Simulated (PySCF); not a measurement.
# C3H5I: NMR shieldings, spin-spin couplings, relativistic core levels, part 2 of 2

PySCF 2.14.0. Atoms count from 0. The steps go on from the part before.

## (7) Spin-spin couplings: PBE0/pcJ-1 I:dyall-v2z, non-relativistic

The job: settings as JSON, then the geometry in Å.

```
{"job": {"kind": "hj", "xc": "PBE0", "basis": {"default": "pcJ-1", "I": "dyall-v2z"}, "rel": "nr", "atoms": [0]}, "charge": 0, "multiplicity": 1}
I      2.678677     0.233944    -0.385829
C      0.815631     0.088888     0.624265
C     -0.300338    -0.720559     0.053781
C     -0.394526     0.779698     0.090905
H      0.982463     0.071486     1.702990
H     -0.898792    -1.309002     0.755161
H     -0.150475    -1.197135    -0.918339
H     -1.063742     1.256453     0.813547
H     -0.305252     1.314237    -0.857840
```

With the program's defaults for keys left out, this is: PBE0/pcJ-1 I:dyall-v2z indirect spin-spin coupling, non-relativistic, Gaussian nuclei, gas phase.

Standard output:

```text
non-relativistic SCF
coarse grid: 35928 points
cycle   1  E = -7037.0759907396  dE = -2.447e+02  |g| = 8.515e+00  |ddm| = 3.430e+00
cycle   2  E = -7037.1893531847  dE = -1.134e-01  |g| = 2.306e+00  |ddm| = 1.046e+00
cycle   3  E = -7037.2539216853  dE = -6.457e-02  |g| = 9.219e-01  |ddm| = 1.143e+00
cycle   4  E = -7037.3004666878  dE = -4.655e-02  |g| = 2.009e-01  |ddm| = 7.281e-01
cycle   5  E = -7037.3085959387  dE = -8.129e-03  |g| = 5.596e-02  |ddm| = 2.515e-01
cycle   6  E = -7037.3093483236  dE = -7.524e-04  |g| = 1.023e-02  |ddm| = 5.864e-02
cycle   7  E = -7037.3093721039  dE = -2.378e-05  |g| = 2.828e-03  |ddm| = 1.028e-02
cycle   8  E = -7037.3093736415  dE = -1.538e-06  |g| = 3.430e-04  |ddm| = 2.670e-03
final grid: 74528 points
cycle   9  E = -7037.3095572809  dE = -3.639e-08  |g| = 5.099e-04  |ddm| = 1.375e-03
cycle  10  E = -7037.3095572642  dE =  1.671e-08  |g| = 5.077e-04  |ddm| = 1.019e-03
cycle  11  E = -7037.3095573050  dE = -4.081e-08  |g| = 1.227e-04  |ddm| = 5.932e-04
cycle  12  E = -7037.3095573078  dE = -2.830e-09  |g| = 5.894e-05  |ddm| = 1.592e-04
converged SCF energy = -7037.3095573078
two-component SCF
cycle   1  E = -7037.3095573078  dE = -7.037e+03  |FDS-SDF| = 5.894e-05
cycle   2  E = -7037.3095573074  dE =  3.947e-10  |FDS-SDF| = 6.984e-05
converged, E = -7037.3095573074

Indirect spin-spin couplings
  i        j     bonds      J/Hz   K/1e19 T2/J   anisotropy/Hz
  0 127I    1  13C    1     -130.85     -215.00       197.2
  0 127I    2  13C    2        0.64        1.05        25.0
  0 127I    3  13C    2        0.66        1.08        25.1
  0 127I    4   1H    2       30.45       12.58        25.5
  0 127I    5   1H    3        0.93        0.38        21.4
  0 127I    6   1H    3        9.20        3.80        25.2
  0 127I    7   1H    3        0.92        0.38        21.4
  0 127I    8   1H    3        9.28        3.83        25.3
```

Run time: 73 s. Hardware: 1 thread of Intel Xeon Platinum 8259CL at 2.50GHz, shared host; peak memory 0.96 GiB.

## (8) NMR shieldings: PBE0/pcJ-1 I:dyall-v2z, spin-free

The job, as its differences from that of step 7:

```diff
@@ -1,2 +1,2 @@
-{"job": {"kind": "hj", "xc": "PBE0", "basis": {"default": "pcJ-1", "I": "dyall-v2z"}, "rel": "nr", "atoms": [0]}, "charge": 0, "multiplicity": 1}
+{"job": {"kind": "hnmr", "xc": "PBE0", "basis": {"default": "pcJ-1", "I": "dyall-v2z"}, "rel": "sf"}, "charge": 0, "multiplicity": 1}
 I      2.678677     0.233944    -0.385829
```

Level: PBE0/pcJ-1 I:dyall-v2z GIAO NMR shielding, spin-free X2C, Gaussian nuclei, gas phase.

Standard output:

```text
spin-free SCF
coarse grid: 35928 points
cycle   1  E = -7232.5210022393  dE =  1.238e-01  |g| = 3.208e-01  |ddm| = 2.526e+00
cycle   2  E = -7232.5216648647  dE = -6.626e-04  |g| = 2.689e-01  |ddm| = 4.771e-01
cycle   3  E = -7232.5367044223  dE = -1.504e-02  |g| = 6.252e-02  |ddm| = 2.440e-01
cycle   4  E = -7232.5374979925  dE = -7.936e-04  |g| = 1.913e-02  |ddm| = 6.407e-02
cycle   5  E = -7232.5375634583  dE = -6.547e-05  |g| = 4.298e-03  |ddm| = 2.069e-02
cycle   6  E = -7232.5375662269  dE = -2.769e-06  |g| = 2.012e-03  |ddm| = 6.268e-03
final grid: 74528 points
cycle   7  E = -7232.5382961241  dE = -2.321e-06  |g| = 4.676e-03  |ddm| = 5.435e-03
cycle   8  E = -7232.5382920145  dE =  4.110e-06  |g| = 5.197e-03  |ddm| = 8.264e-03
cycle   9  E = -7232.5382982045  dE = -6.190e-06  |g| = 1.234e-03  |ddm| = 6.233e-03
cycle  10  E = -7232.5382985815  dE = -3.770e-07  |g| = 2.409e-04  |ddm| = 1.220e-03
cycle  11  E = -7232.5382985921  dE = -1.061e-08  |g| = 1.487e-05  |ddm| = 1.879e-04
cycle  12  E = -7232.5382985922  dE = -4.729e-11  |g| = 1.283e-06  |ddm| = 1.102e-05
converged SCF energy = -7232.5382985922
check of the scalar solution
cycle   1  E = -7232.5382985922  dE = -7.233e+03  |FDS-SDF| = 1.283e-06
cycle   2  E = -7232.5382985921  dE =  3.001e-11  |FDS-SDF| = 1.172e-06
converged, E = -7232.5382985921

Field gradients (au) and densities at the nuclei (bohr^-3)
atom        Vxx        Vyy        Vzz        centre      nuclear mean
  0 I     -5.9357    -6.1567    12.0924     245862.977     238056.882
  1 C     -0.0808    -0.3112     0.3920        125.730        125.728
  2 C     -0.0864    -0.0875     0.1739        125.702        125.700
  3 C     -0.0862    -0.0879     0.1741        125.702        125.700
  4 H     -0.1312    -0.1638     0.2950          0.472          0.472
  5 H     -0.1367    -0.1589     0.2956          0.473          0.473
  6 H     -0.1359    -0.1587     0.2946          0.471          0.471
  7 H     -0.1365    -0.1584     0.2949          0.472          0.472
  8 H     -0.1360    -0.1591     0.2951          0.472          0.472
without picture change
  0 I                           13.1763                    537989.959

Core orbital energies (eV)
atom   shell        mean    spread
  0 I  1s       -33020.363   0.000
  0 I  2s        -5126.297   0.000
  0 I  3s        -1044.997   0.000
  0 I  4s         -187.361   0.000
  0 I  5s          -19.170   0.000
  0 I  2p        -4602.842   0.054
  0 I  3p         -873.858   0.156
  0 I  4p         -132.983   0.395
  0 I  3d         -615.933   0.148
  0 I  4d          -52.685   0.477

Shielding tensors (ppm)
atom      isotropic    diamagn.    paramagn.     s11        s22        s33       span
  0 I      3629.87     5558.88    -1929.01    2425.61    2863.24    5600.75    3175.14
  1 C       165.82      250.41      -84.59     127.35     150.29     219.82      92.47
  2 C       172.91      249.16      -76.25     131.78     173.75     213.21      81.43
  3 C       172.86      249.60      -76.74     131.56     173.75     213.28      81.72
  4 H        29.25       29.51       -0.26      19.63      27.18      40.94      21.31
  5 H        30.39       29.46        0.93      24.38      25.71      41.08      16.70
  6 H        30.68       29.15        1.53      24.08      29.76      38.18      14.10
  7 H        30.37       29.47        0.90      24.38      25.68      41.04      16.66
  8 H        30.69       29.23        1.47      24.07      29.82      38.19      14.12
```

Wall time 45 s (1 thread of Intel Xeon Platinum 8259CL at 2.50GHz, shared host); peak memory 1.2 GiB.

## (9) Spin-spin couplings: PBE0/pcJ-1 I:dyall-v2z, spin-free

The job, as its differences from that of step 8:

```diff
@@ -1,2 +1,2 @@
-{"job": {"kind": "hnmr", "xc": "PBE0", "basis": {"default": "pcJ-1", "I": "dyall-v2z"}, "rel": "sf"}, "charge": 0, "multiplicity": 1}
+{"job": {"kind": "hj", "xc": "PBE0", "basis": {"default": "pcJ-1", "I": "dyall-v2z"}, "rel": "sf", "atoms": [0]}, "charge": 0, "multiplicity": 1}
 I      2.678677     0.233944    -0.385829
```

With the program's defaults for keys left out, this is: PBE0/pcJ-1 I:dyall-v2z indirect spin-spin coupling, X2C without spin-orbit coupling, Gaussian nuclei, gas phase.

Standard output:

```text
spin-free SCF
coarse grid: 35928 points
cycle   1  E = -7232.5210022393  dE =  1.238e-01  |g| = 3.208e-01  |ddm| = 2.526e+00
cycle   2  E = -7232.5216648647  dE = -6.626e-04  |g| = 2.689e-01  |ddm| = 4.771e-01
cycle   3  E = -7232.5367044223  dE = -1.504e-02  |g| = 6.252e-02  |ddm| = 2.440e-01
cycle   4  E = -7232.5374979925  dE = -7.936e-04  |g| = 1.913e-02  |ddm| = 6.407e-02
cycle   5  E = -7232.5375634583  dE = -6.547e-05  |g| = 4.298e-03  |ddm| = 2.069e-02
cycle   6  E = -7232.5375662269  dE = -2.769e-06  |g| = 2.012e-03  |ddm| = 6.268e-03
final grid: 74528 points
cycle   7  E = -7232.5382961241  dE = -2.321e-06  |g| = 4.676e-03  |ddm| = 5.435e-03
cycle   8  E = -7232.5382920145  dE =  4.110e-06  |g| = 5.197e-03  |ddm| = 8.264e-03
cycle   9  E = -7232.5382982045  dE = -6.190e-06  |g| = 1.234e-03  |ddm| = 6.233e-03
cycle  10  E = -7232.5382985815  dE = -3.770e-07  |g| = 2.409e-04  |ddm| = 1.220e-03
cycle  11  E = -7232.5382985921  dE = -1.061e-08  |g| = 1.487e-05  |ddm| = 1.879e-04
cycle  12  E = -7232.5382985922  dE = -4.729e-11  |g| = 1.283e-06  |ddm| = 1.102e-05
converged SCF energy = -7232.5382985922
two-component SCF
cycle   1  E = -7232.5382985931  dE = -7.233e+03  |FDS-SDF| = 1.282e-06
cycle   2  E = -7232.5382985931  dE =  8.185e-12  |FDS-SDF| = 1.172e-06
converged, E = -7232.5382985931

Indirect spin-spin couplings
  i        j     bonds      J/Hz   K/1e19 T2/J   anisotropy/Hz
  0 127I    1  13C    1     -206.71     -339.63       212.0
  0 127I    2  13C    2        0.23        0.38        28.3
  0 127I    3  13C    2        0.23        0.38        28.5
  0 127I    4   1H    2       38.01       15.71       -27.4
  0 127I    5   1H    3       -2.25       -0.93        25.5
  0 127I    6   1H    3        6.26        2.59        32.1
  0 127I    7   1H    3       -2.23       -0.92        25.4
  0 127I    8   1H    3        6.36        2.63        32.2
```

It took 87 s on 1 thread of Intel Xeon Platinum 8259CL at 2.50GHz, shared host; peak memory 1 GiB.

## (10) Shieldings side by side

```
                                             run      I0     C1     C2     C3    H4    H6    H8     time
      step 3, PBE0/pcJ-1 I:dyall-v2z, spin–orbit  4964.7  207.2  173.9  173.8  29.1  30.8  30.8  2.1 min
step 6, PBE0/pcJ-1 I:dyall-v2z, non-relativistic  3693.2  171.0  173.1  173.0  29.4  30.7  30.7     40 s
       step 8, PBE0/pcJ-1 I:dyall-v2z, spin-free  3629.9  165.8  172.9  172.9  29.2  30.7  30.7     45 s
```

## (11) Outcome

The summary covers parts 1 to 2.

```
                                                                    quantity                                        value
                                                                 point group                                           Cs
                                        rotational constants (main isotopes)                        16.44, 1.96, 1.89 GHz
energy from spin-orbit coupling (step 3, PBE0/pcJ-1 I:dyall-v2z, spin–orbit)                                   -1.2352 Eh
                     shieldings (step 3, PBE0/pcJ-1 I:dyall-v2z, spin–orbit)  I0 4964.7, C1 207.2, C2 173.9, C3 173.8 ppm
energy from spin-orbit coupling (step 4, PBE0/pcJ-1 I:dyall-v2z, spin–orbit)                                   -1.2352 Eh
       largest reduced coupling (step 4, PBE0/pcJ-1 I:dyall-v2z, spin–orbit)     I0–C1: J = -157.3 Hz, K = -258·10¹⁹ T²/J
        I0 3d5/2 binding energy (step 5, PBE0/pcJ-1 I:dyall-v2z, spin–orbit)                     623.6 eV, 3d3/2 635.4 eV
        I0 4d5/2 binding energy (step 5, PBE0/pcJ-1 I:dyall-v2z, spin–orbit)                       56.1 eV, 4d3/2 57.8 eV
energy from spin-orbit coupling (step 5, PBE0/pcJ-1 I:dyall-v2z, spin–orbit)                                   -1.2352 Eh
               shieldings (step 6, PBE0/pcJ-1 I:dyall-v2z, non-relativistic)  I0 3693.2, C1 171.0, C2 173.1, C3 173.0 ppm
 largest reduced coupling (step 7, PBE0/pcJ-1 I:dyall-v2z, non-relativistic)     I0–C1: J = -130.9 Hz, K = -215·10¹⁹ T²/J
                      shieldings (step 8, PBE0/pcJ-1 I:dyall-v2z, spin-free)  I0 3629.9, C1 165.8, C2 172.9, C3 172.9 ppm
        largest reduced coupling (step 9, PBE0/pcJ-1 I:dyall-v2z, spin-free)     I0–C1: J = -206.7 Hz, K = -340·10¹⁹ T²/J
```

What this shows: Over 3 steps the energy fell by 0.077 eV; of the close pairs, C3–H8 changed most, 1.058 to 1.093 Å. In step 3, I0 has the widest tensor, 2346 ppm. Couplings to heavy atoms from non-relativistic runs lack large relativistic terms. I0 moves most between the runs, by 1335 ppm; the labels say what changes from run to run.
